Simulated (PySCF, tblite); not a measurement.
# C₃H₉Si+: Lewis adducts, part 2 of 4

tblite 0.8.0 and PySCF 2.14.0. Atoms count from 0. The steps go on from the part before.

## Step 13: Optimising the geometry with GFN2-xTB

This step treats C3H10Si, `C[SiH](C)C`.

Job settings and geometry (Å):

```
{"job": {"kind": "relax", "xc": "GFN2-xTB", "basis": "xTB"}, "charge": 0, "multiplicity": 1}
C     -1.440200     1.087400     0.007800
Si    -0.016500    -0.011400     0.034000
C      1.671300     0.697000     0.316600
C     -0.207500    -1.816000    -0.112700
H     -1.231600     2.014000    -0.532400
H     -1.688700     1.404700     1.043600
H     -2.356000     0.621000    -0.410800
H      1.981100     1.196100    -0.627000
H      2.419600    -0.052800     0.581800
H      1.615600     1.501400     1.077600
H      0.677900    -2.310700    -0.539500
H     -1.118500    -2.119900    -0.650200
H     -0.320900    -2.234400     0.950800
H      0.150300     0.055500    -1.444000
```

What it wrote:

```text
step      E/eV     max force
  0    -358.69827    3.825
  1    -359.16655    2.068
  2    -359.33584    1.585
  3    -359.48563    1.549
  4    -359.63236    0.853
  5    -359.68460    0.476
  6    -359.71418    0.432
  7    -359.73887    0.480
  8    -359.77087    0.639
  9    -359.80723    0.628
 10    -359.84533    0.593
 11    -359.87408    0.557
 12    -359.89465    0.440
 13    -359.91848    0.428
 14    -359.93644    0.291
 15    -359.95038    0.259
 16    -359.96416    0.375
 17    -359.97799    0.428
 18    -359.99139    0.285
 19    -360.00131    0.216
 20    -360.00744    0.206
 21    -360.01222    0.173
 22    -360.01438    0.097
 23    -360.01491    0.048
 24    -360.01506    0.050
 25    -360.01520    0.047
 26    -360.01541    0.042
 27    -360.01568    0.051
 28    -360.01597    0.050
 29    -360.01622    0.049
 30    -360.01642    0.049
 31    -360.01658    0.041
 32    -360.01672    0.031
 33    -360.01685    0.033
 34    -360.01697    0.040
 35    -360.01712    0.049
 36    -360.01734    0.054
 37    -360.01766    0.066
 38    -360.01809    0.072
 39    -360.01853    0.051
 40    -360.01892    0.055
 41    -360.01932    0.063
 42    -360.01985    0.070
 43    -360.02051    0.082
 44    -360.02122    0.093
 45    -360.02194    0.096
 46    -360.02264    0.081
 47    -360.02337    0.091
 48    -360.02406    0.072
 49    -360.02455    0.046
 50    -360.02462    0.090
 51    -360.02502    0.042
 52    -360.02519    0.035
 53    -360.02582    0.047
 54    -360.02621    0.061
 55    -360.02747    0.082
 56    -360.03009    0.146
 57    -360.02988    0.259
 58    -360.01611    0.558
 59    -360.03244    0.110
 60    -360.03338    0.099
 61    -360.02551    0.551
 62    -360.03559    0.093
 63    -360.03689    0.070
 64    -360.03527    0.309
 65    -360.03883    0.047
 66    -360.03938    0.044
 67    -360.03999    0.064
 68    -360.04031    0.062
 69    -360.04066    0.041
 70    -360.04090    0.041
 71    -360.04101    0.032
 72    -360.04108    0.016
 73    -360.04110    0.010
 74    -360.04111    0.009
```

Step by step: (not every step is listed)

| step | energy from step 0 (eV) | largest force (eV/Å) |
| --- | --- | --- |
| 0 | 0.0000 | 3.8251 |
| 1 | -0.4683 | 2.0678 |
| 2 | -0.6376 | 1.5849 |
| 3 | -0.7874 | 1.5486 |
| 4 | -0.9341 | 0.8529 |
| 5 | -0.9863 | 0.4758 |
| 6 | -1.0159 | 0.4321 |
| 7 | -1.0406 | 0.4796 |
| 8 | -1.0726 | 0.6387 |
| 14 | -1.2382 | 0.2915 |
| 20 | -1.3092 | 0.2057 |
| 26 | -1.3171 | 0.0416 |
| 32 | -1.3185 | 0.0309 |
| 38 | -1.3198 | 0.0717 |
| 44 | -1.3230 | 0.0931 |
| 50 | -1.3264 | 0.0898 |
| 56 | -1.3318 | 0.1459 |
| 62 | -1.3373 | 0.0928 |
| 68 | -1.3420 | 0.0620 |
| 69 | -1.3424 | 0.0411 |
| 70 | -1.3426 | 0.0408 |
| 71 | -1.3427 | 0.0316 |
| 72 | -1.3428 | 0.0160 |
| 73 | -1.3428 | 0.0100 |
| 74 | -1.3428 | 0.0091 |

Distances of close pairs at the start and the end, largest changes first:

| bond | before (Å) | after (Å) | change (Å) |
| --- | --- | --- | --- |
| C0–Si1 | 1.799 | 1.904 | +0.105 |
| Si1–C3 | 1.821 | 1.904 | +0.083 |
| C3–H12 | 1.148 | 1.087 | -0.062 |
| Si1–C2 | 1.852 | 1.904 | +0.051 |
| C2–H7 | 1.112 | 1.086 | -0.025 |
| C0–H5 | 1.111 | 1.087 | -0.025 |
| C0–H6 | 1.110 | 1.086 | -0.024 |
| C2–H9 | 1.109 | 1.087 | -0.022 |

The final coordinates are the input of the step that follows.

## Step 14: Infrared spectrum with GFN2-xTB

Job settings and geometry (Å):

```
{"job": {"kind": "ir", "xc": "GFN2-xTB", "basis": "xTB"}, "charge": 0, "multiplicity": 1}
C     -1.420546     1.088335    -0.048613
Si     0.059790    -0.002893    -0.541001
C      1.646271     0.700323     0.241493
C     -0.229031    -1.780575     0.075250
H     -1.208396     2.140402    -0.213780
H     -1.673735     0.966594     1.001107
H     -2.304601     0.838769    -0.627538
H      1.890165     1.673802    -0.174006
H      2.497062     0.048430     0.066562
H      1.542256     0.821584     1.316383
H      0.589707    -2.434270    -0.210236
H     -1.141370    -2.199600    -0.338665
H     -0.314396    -1.817433     1.157883
H      0.202642    -0.011447    -2.009323
```

What it wrote:

```text
mode    cm-1     km/mol
  1     102.1      0.01
  2     115.9      0.04
  3     122.3      0.03
  4     176.9      1.75
  5     178.4      1.80
  6     217.1      7.48
  7     618.8     71.84
  8     623.6     73.12
  9     654.4     10.44
 10     745.8      9.75
 11     746.8      9.43
 12     781.3      0.05
 13     803.3      4.93
 14     804.1      4.17
 15     856.2    175.89
 16     866.0    276.54
 17     866.6    278.06
 18    1375.2     13.84
 19    1375.8     13.98
 20    1378.8      2.40
 21    1486.1      0.02
 22    1491.6      0.08
 23    1491.6      0.05
 24    1492.1      0.03
 25    1492.7      0.02
 26    1498.7      0.32
 27    2156.5    368.96
 28    3031.2      5.56
 29    3031.4      7.90
 30    3036.8     74.06
 31    3038.3     20.53
 32    3040.3     13.84
 33    3041.4     15.99
 34    3042.6     21.23
 35    3046.4     61.23
 36    3047.1     51.78
ZPE 310.277  H(298)-E 333.205  G(298)-E 229.263 kJ/mol  S 348.62 J/(mol K)
```

Which atoms move in the most intense modes:

| cm⁻¹ | km/mol | atoms |
| --- | --- | --- |
| 619 | 71.8 | H13 82 % |
| 624 | 73.1 | H13 81 % |
| 856 | 175.9 | H12 16 %, H9 16 %, H5 15 % |
| 866 | 276.5 | Si1 22 %, H11 15 %, H10 14 % |
| 867 | 278.1 | Si1 22 %, H4 16 %, H7 15 % |
| 2156 | 369.0 | H13 97 % |
| 3037 | 74.1 | H12 32 %, H5 28 %, H9 26 % |
| 3046 | 61.2 | H11 36 %, H6 16 %, H7 15 %, H4 14 % |

## Step 15: Relaxing the molecule at PBE0-D3(BJ)/def2-SVP

This step treats C₃H₁₀Si, `C[SiH](C)C`.

The job, as its differences from that of step 14:

```diff
@@ -1,2 +1,2 @@
-{"job": {"kind": "ir", "xc": "GFN2-xTB", "basis": "xTB"}, "charge": 0, "multiplicity": 1}
+{"job": {"xc": "PBE0", "basis": "def2-SVP", "d3": "d3bj", "grid": 1, "kind": "geom"}, "charge": 0, "multiplicity": 1}
 C     -1.420546     1.088335    -0.048613
```

What it wrote:

```text
step   0  E = -409.41221573  max force = 0.020021
step   1  E = -409.41440821  max force = 0.003791
step   2  E = -409.41452947  max force = 0.001087
step   3  E = -409.41458297  max force = 0.000574
step   4  E = -409.41461347  max force = 0.000442
step   5  E = -409.41461698  max force = 0.000255
optimisation converged
```

Run time: 19 s. Hardware: 1 thread of Arm Neoverse V2, shared host.

The steps of the relaxation:

| step | energy from step 0 (eV) | largest force component (eV/Å) |
| --- | --- | --- |
| 0 | 0.0000 | 1.0295 |
| 1 | -0.0597 | 0.1949 |
| 2 | -0.0630 | 0.0559 |
| 3 | -0.0644 | 0.0295 |
| 4 | -0.0652 | 0.0227 |
| 5 | -0.0653 | 0.0131 |

Distances of close pairs at the start and the end, largest changes first:

| bond | before (Å) | after (Å) | change (Å) |
| --- | --- | --- | --- |
| Si1–H13 | 1.475 | 1.501 | +0.026 |
| C0–Si1 | 1.904 | 1.882 | -0.021 |
| Si1–C3 | 1.904 | 1.882 | -0.021 |
| Si1–C2 | 1.904 | 1.883 | -0.021 |
| C0–H6 | 1.086 | 1.101 | +0.015 |
| C3–H10 | 1.086 | 1.101 | +0.015 |
| C3–H11 | 1.086 | 1.101 | +0.015 |
| C0–H4 | 1.086 | 1.101 | +0.015 |

The final coordinates are the input of the step that follows.

| at the end point | value |
| --- | --- |
| point group (found at 0.08 Å tolerance) | C3v |
| rotational constants (GHz, main isotopes) | 5.284, 5.270, 3.121 |
| dipole moment (D) | 0.60 |

## Step 16: Harmonic vibrations (C₃H₁₀Si): PBE0-D3(BJ)/def2-SVP

Job settings and geometry (Å):

```
{"job": {"xc": "PBE0", "basis": "def2-SVP", "d3": "d3bj", "grid": 2, "kind": "hessian"}, "charge": 0, "multiplicity": 1}
C     -1.307001     1.208262    -0.102433
Si     0.090035     0.013462    -0.508044
C      1.669874     0.530454     0.376014
C     -0.387026    -1.737756    -0.009577
H     -1.059609     2.234280    -0.416339
H     -1.505519     1.224074     0.981244
H     -2.237997     0.914525    -0.611978
H      1.971761     1.549175     0.086740
H      2.502422    -0.149322     0.136753
H      1.525962     0.517879     1.468375
H      0.410936    -2.453511    -0.261598
H     -1.305549    -2.061888    -0.523248
H     -0.566515    -1.800154     1.075735
H      0.334016     0.043284    -1.988990
```

What it wrote:

```text
coarse grid: 11088 points
cycle   1  E = -409.3057569247  dE = -1.060e-01  |g| = 4.555e-01  |ddm| = 3.326e+00
cycle   2  E = -409.2950931369  dE =  1.066e-02  |g| = 4.953e-01  |ddm| = 9.180e-01
cycle   3  E = -409.3617400170  dE = -6.665e-02  |g| = 1.562e-02  |ddm| = 4.735e-01
cycle   4  E = -409.3618159776  dE = -7.596e-05  |g| = 6.762e-03  |ddm| = 3.335e-02
cycle   5  E = -409.3618311338  dE = -1.516e-05  |g| = 7.000e-04  |ddm| = 9.923e-03
cycle   6  E = -409.3618312999  dE = -1.661e-07  |g| = 1.809e-04  |ddm| = 1.295e-03
final grid: 99272 points
cycle   7  E = -409.4146093696  dE = -1.563e-05  |g| = 6.981e-03  |ddm| = 1.815e-02
cycle   8  E = -409.4146059847  dE =  3.385e-06  |g| = 7.865e-03  |ddm| = 1.324e-02
cycle   9  E = -409.4146223554  dE = -1.637e-05  |g| = 1.299e-04  |ddm| = 7.123e-03
cycle  10  E = -409.4146223604  dE = -5.021e-09  |g| = 4.964e-05  |ddm| = 2.612e-04
cycle  11  E = -409.4146223612  dE = -7.798e-10  |g| = 6.211e-06  |ddm| = 7.102e-05
cycle  12  E = -409.4146223612  dE = -1.523e-11  |g| = 1.744e-06  |ddm| = 1.101e-05
converged SCF energy = -409.4146223612

mode    cm-1
  1     152.1
  2     168.4
  3     168.6
  4     202.1
  5     202.6
  6     237.3
  7     608.9
  8     609.5
  9     624.4
 10     670.0
 11     713.2
 12     713.6
 13     844.6
 14     845.0
 15     866.0
 16     910.1
 17     910.3
 18    1258.7
 19    1258.9
 20    1267.7
 21    1422.0
 22    1426.2
 23    1426.2
 24    1436.0
 25    1436.1
 26    1443.5
 27    2193.3
 28    3053.9
 29    3054.0
 30    3054.4
 31    3156.2
 32    3156.4
 33    3157.4
 34    3161.8
 35    3162.1
 36    3162.2
ZPE 311.828  H(298)-E 333.968  G(298)-E 235.289 kJ/mol  S 330.97 J/(mol K)
```

It took 3.6 min on 1 thread of Arm Neoverse V2, shared host; peak memory 1.6 GiB.

Zero-point energy 311.83 kJ/mol (xTB gave 310.28).

## Step 17: Single point (C₃H₁₀Si): wB97X-D3(BJ)/ma-def2-TZVP

Geometry: PBE0-D3(BJ)/def2-SVP.

The job, as its differences from that of step 16:

```diff
@@ -1,2 +1,2 @@
-{"job": {"xc": "PBE0", "basis": "def2-SVP", "d3": "d3bj", "grid": 2, "kind": "hessian"}, "charge": 0, "multiplicity": 1}
+{"job": {"kind": "sp", "xc": "wB97X", "basis": "ma-def2-TZVP", "d3": "d3bj", "grid": 2}, "charge": 0, "multiplicity": 1}
 C     -1.307001     1.208262    -0.102433
```

What it wrote:

```text
coarse grid: 11088 points
cycle   1  E = -410.0120484928  dE =  7.034e-03  |g| = 2.937e-01  |ddm| = 2.370e+00
cycle   2  E = -410.0283684760  dE = -1.632e-02  |g| = 1.707e-01  |ddm| = 3.092e-01
cycle   3  E = -410.0349083845  dE = -6.540e-03  |g| = 2.611e-02  |ddm| = 1.111e-01
cycle   4  E = -410.0351442750  dE = -2.359e-04  |g| = 4.005e-03  |ddm| = 3.482e-02
cycle   5  E = -410.0351487402  dE = -4.465e-06  |g| = 1.106e-03  |ddm| = 5.525e-03
final grid: 99272 points
cycle   6  E = -410.0245855958  dE = -3.462e-05  |g| = 3.036e-03  |ddm| = 2.923e-02
cycle   7  E = -410.0245869135  dE = -1.318e-06  |g| = 1.933e-03  |ddm| = 4.025e-03
cycle   8  E = -410.0245877470  dE = -8.335e-07  |g| = 1.887e-04  |ddm| = 1.156e-03
cycle   9  E = -410.0245877621  dE = -1.510e-08  |g| = 5.851e-05  |ddm| = 3.751e-04
cycle  10  E = -410.0245877631  dE = -1.019e-09  |g| = 1.094e-05  |ddm| = 9.703e-05
converged SCF energy = -410.0245877631
```

Wall time 8.3 s (1 thread of Arm Neoverse V2, shared host); peak memory 0.94 GiB.

## Step 18: Geometry optimisation with GFN2-xTB

This step treats C3H9FSi, `C[Si](C)(C)F`.

Job settings and geometry (Å):

```
{"job": {"kind": "relax", "xc": "GFN2-xTB", "basis": "xTB"}, "charge": 0, "multiplicity": 1}
C     -1.440200     1.087400     0.007800
Si    -0.016500    -0.011400     0.034000
C      1.671300     0.697000     0.316600
C     -0.207500    -1.816000    -0.112700
H     -1.231600     2.014000    -0.532400
H     -1.688700     1.404700     1.043600
H     -2.356000     0.621000    -0.410800
H      1.981100     1.196100    -0.627000
H      2.419600    -0.052800     0.581800
H      1.615600     1.501400     1.077600
H      0.677900    -2.310700    -0.539500
H     -1.118500    -2.119900    -0.650200
H     -0.320900    -2.234400     0.950800
F      0.176300     0.069000    -1.704900
```

What it wrote:

```text
step      E/eV     max force
  0    -475.69242    4.110
  1    -476.18218    2.600
  2    -476.33088    1.115
  3    -476.39359    1.320
  4    -476.49856    0.774
  5    -476.52208    0.364
  6    -476.53899    0.318
  7    -476.55619    0.364
  8    -476.57547    0.459
  9    -476.59775    0.441
 10    -476.61589    0.441
 11    -476.62627    0.343
 12    -476.63652    0.408
 13    -476.64830    0.361
 14    -476.65789    0.242
 15    -476.66702    0.198
 16    -476.67619    0.285
 17    -476.68523    0.309
 18    -476.69308    0.200
 19    -476.69830    0.154
 20    -476.70180    0.182
 21    -476.70422    0.139
 22    -476.70502    0.062
 23    -476.70521    0.041
 24    -476.70531    0.044
 25    -476.70543    0.047
 26    -476.70558    0.040
 27    -476.70576    0.031
 28    -476.70591    0.030
 29    -476.70604    0.026
 30    -476.70613    0.026
 31    -476.70621    0.020
 32    -476.70626    0.021
 33    -476.70631    0.022
 34    -476.70637    0.023
 35    -476.70647    0.029
 36    -476.70660    0.023
 37    -476.70670    0.023
 38    -476.70677    0.021
 39    -476.70682    0.021
 40    -476.70693    0.028
 41    -476.70714    0.044
 42    -476.70752    0.061
 43    -476.70804    0.066
 44    -476.70852    0.046
 45    -476.70880    0.027
 46    -476.70891    0.029
 47    -476.70901    0.025
 48    -476.70911    0.019
 49    -476.70919    0.023
 50    -476.70926    0.025
 51    -476.70936    0.026
 52    -476.70957    0.037
 53    -476.70998    0.045
 54    -476.71062    0.070
 55    -476.71135    0.063
 56    -476.71172    0.149
 57    -476.71288    0.057
 58    -476.71371    0.064
 59    -476.70234    0.482
 60    -476.71488    0.080
 61    -476.71557    0.069
 62    -476.69898    0.658
 63    -476.71639    0.050
 64    -476.71704    0.039
 65    -476.69947    0.650
 66    -476.71779    0.031
 67    -476.71832    0.022
 68    -476.71586    0.302
 69    -476.71910    0.013
 70    -476.71943    0.025
 71    -476.71964    0.085
 72    -476.71978    0.044
 73    -476.71988    0.028
 74    -476.72014    0.019
 75    -476.72028    0.022
 76    -476.72043    0.024
 77    -476.72063    0.021
 78    -476.72083    0.027
 79    -476.72091    0.022
 80    -476.72090    0.045
 81    -476.72098    0.016
 82    -476.72100    0.009
```

Step by step: (not every step is listed) (the energy doesn't fall at every step)

| step | energy from step 0 (eV) | largest force (eV/Å) |
| --- | --- | --- |
| 0 | 0.0000 | 4.1104 |
| 1 | -0.4898 | 2.6000 |
| 2 | -0.6385 | 1.1149 |
| 3 | -0.7012 | 1.3198 |
| 4 | -0.8061 | 0.7739 |
| 5 | -0.8297 | 0.3640 |
| 6 | -0.8466 | 0.3181 |
| 7 | -0.8638 | 0.3637 |
| 8 | -0.8830 | 0.4586 |
| 14 | -0.9655 | 0.2418 |
| 20 | -1.0094 | 0.1824 |
| 26 | -1.0132 | 0.0400 |
| 32 | -1.0138 | 0.0206 |
| 38 | -1.0143 | 0.0212 |
| 44 | -1.0161 | 0.0459 |
| 50 | -1.0168 | 0.0249 |
| 56 | -1.0193 | 0.1487 |
| 62 | -1.0066 | 0.6583 |
| 68 | -1.0234 | 0.3015 |
| 74 | -1.0277 | 0.0187 |
| 77 | -1.0282 | 0.0215 |
| 78 | -1.0284 | 0.0266 |
| 79 | -1.0285 | 0.0218 |
| 80 | -1.0285 | 0.0448 |
| 81 | -1.0286 | 0.0163 |
| 82 | -1.0286 | 0.0092 |

Distances of close pairs at the start and the end, largest changes first:

| bond | before (Å) | after (Å) | change (Å) |
| --- | --- | --- | --- |
| Si1–F13 | 1.751 | 1.631 | -0.120 |
| C0–Si1 | 1.799 | 1.898 | +0.099 |
| Si1–C3 | 1.821 | 1.897 | +0.077 |
| C3–H12 | 1.148 | 1.085 | -0.063 |
| Si1–C2 | 1.852 | 1.898 | +0.046 |
| C0–H5 | 1.111 | 1.085 | -0.026 |
| C2–H7 | 1.112 | 1.086 | -0.025 |
| C0–H6 | 1.110 | 1.086 | -0.024 |

The final coordinates are the input of the step that follows.

## Step 19: Vibrational analysis with GFN2-xTB

Job settings and geometry (Å):

```
{"job": {"kind": "ir", "xc": "GFN2-xTB", "basis": "xTB"}, "charge": 0, "multiplicity": 1}
C     -1.444082     1.100088    -0.051597
Si     0.052376    -0.000466    -0.440389
C      1.675239     0.717640     0.231896
C     -0.230217    -1.806320     0.069019
H     -1.209258     2.151448    -0.189006
H     -1.783028     0.970376     0.971422
H     -2.277781     0.864108    -0.706575
H      1.917183     1.652973    -0.264760
H      2.506967     0.038450     0.069077
H      1.617773     0.916093     1.297261
H      0.594778    -2.436321    -0.250806
H     -1.135817    -2.202305    -0.381611
H     -0.326846    -1.910853     1.145003
F      0.204522    -0.009355    -2.064277
```

What it wrote:

```text
mode    cm-1     km/mol
  1      75.2      0.01
  2      83.9      0.03
  3      94.5      0.03
  4     156.8      0.24
  5     157.6      0.22
  6     194.9      1.93
  7     227.6     26.97
  8     228.0     27.08
  9     625.4      6.49
 10     752.3     40.45
 11     753.6     26.06
 12     754.9     15.12
 13     786.0      1.01
 14     798.6      6.05
 15     799.3      3.60
 16     869.6    255.97
 17     870.5    255.82
 18     882.7    308.93
 19    1378.7     24.18
 20    1379.1     24.09
 21    1381.4      8.35
 22    1479.3      0.14
 23    1481.0      0.10
 24    1481.2      0.20
 25    1484.5      0.14
 26    1485.3      0.06
 27    1487.0      3.06
 28    3039.2      3.99
 29    3039.7     22.26
 30    3041.2     14.74
 31    3042.0     21.10
 32    3045.0     31.49
 33    3045.5     28.99
 34    3050.9     11.48
 35    3052.2     14.27
 36    3054.4     59.95
ZPE 296.428  H(298)-E 322.258  G(298)-E 210.608 kJ/mol  S 374.48 J/(mol K)
```

Which atoms move in the most intense modes:

| cm⁻¹ | km/mol | atoms |
| --- | --- | --- |
| 228 | 27.1 | F13 30 %, Si1 23 %, C2 12 %, C3 11 % |
| 752 | 40.5 | F13 25 %, Si1 22 % |
| 870 | 256.0 | Si1 25 %, H10 16 %, H8 15 %, H11 11 % |
| 870 | 255.8 | Si1 25 %, H4 19 % |
| 883 | 308.9 | Si1 23 %, H9 13 %, H12 13 %, H5 13 % |
| 3045 | 31.5 | H7 20 %, H11 19 %, H6 14 %, H8 12 % |
| 3046 | 29.0 | H4 22 %, H5 22 %, H6 14 %, H10 12 % |
| 3054 | 60.0 | H9 62 %, H12 19 % |

## Step 20: Geometry optimisation at PBE0-D3(BJ)/def2-SVP

This step treats C3H9FSi, `C[Si](C)(C)F`.

The job, as its differences from that of step 19:

```diff
@@ -1,2 +1,2 @@
-{"job": {"kind": "ir", "xc": "GFN2-xTB", "basis": "xTB"}, "charge": 0, "multiplicity": 1}
+{"job": {"xc": "PBE0", "basis": "def2-SVP", "d3": "d3bj", "grid": 1, "kind": "geom"}, "charge": 0, "multiplicity": 1}
 C     -1.444082     1.100088    -0.051597
```

What it wrote:

```text
step   0  E = -508.55508721  max force = 0.018350
step   1  E = -508.55700048  max force = 0.005837
step   2  E = -508.55629915  max force = 0.013043
step   3  E = -508.55794050  max force = 0.003903
step   4  E = -508.55780998  max force = 0.008124
step   5  E = -508.55806069  max force = 0.000493
step   6  E = -508.55810237  max force = 0.000526
step   7  E = -508.55813185  max force = 0.000581
step   8  E = -508.55813830  max force = 0.000310
optimisation converged
```

Run time: 41 s. Hardware: 1 thread of Arm Neoverse V2, shared host.

Along the way: (the energy doesn't fall at every step)

| step | energy from step 0 (eV) | largest force component (eV/Å) |
| --- | --- | --- |
| 0 | 0.0000 | 0.9436 |
| 1 | -0.0521 | 0.3002 |
| 2 | -0.0330 | 0.6707 |
| 3 | -0.0776 | 0.2007 |
| 4 | -0.0741 | 0.4178 |
| 5 | -0.0809 | 0.0254 |
| 6 | -0.0820 | 0.0270 |
| 7 | -0.0828 | 0.0299 |
| 8 | -0.0830 | 0.0159 |

Close pairs (by a distance rule), those that changed most:

| bond | before (Å) | after (Å) | change (Å) |
| --- | --- | --- | --- |
| Si1–C2 | 1.898 | 1.866 | -0.031 |
| C0–Si1 | 1.898 | 1.867 | -0.031 |
| Si1–C3 | 1.897 | 1.867 | -0.031 |
| C2–H9 | 1.085 | 1.102 | +0.017 |
| C3–H12 | 1.085 | 1.102 | +0.016 |
| C0–H5 | 1.085 | 1.102 | +0.016 |
| C0–H4 | 1.086 | 1.101 | +0.015 |
| C2–H8 | 1.086 | 1.101 | +0.015 |

The end geometry stands in the next job.

| at the end point | value |
| --- | --- |
| point group (found at 0.08 Å tolerance) | C3v |
| rotational constants (GHz, main isotopes) | 3.345, 3.342, 3.116 |
| dipole moment (D) | 1.94 |

[end of part 2 of 4]
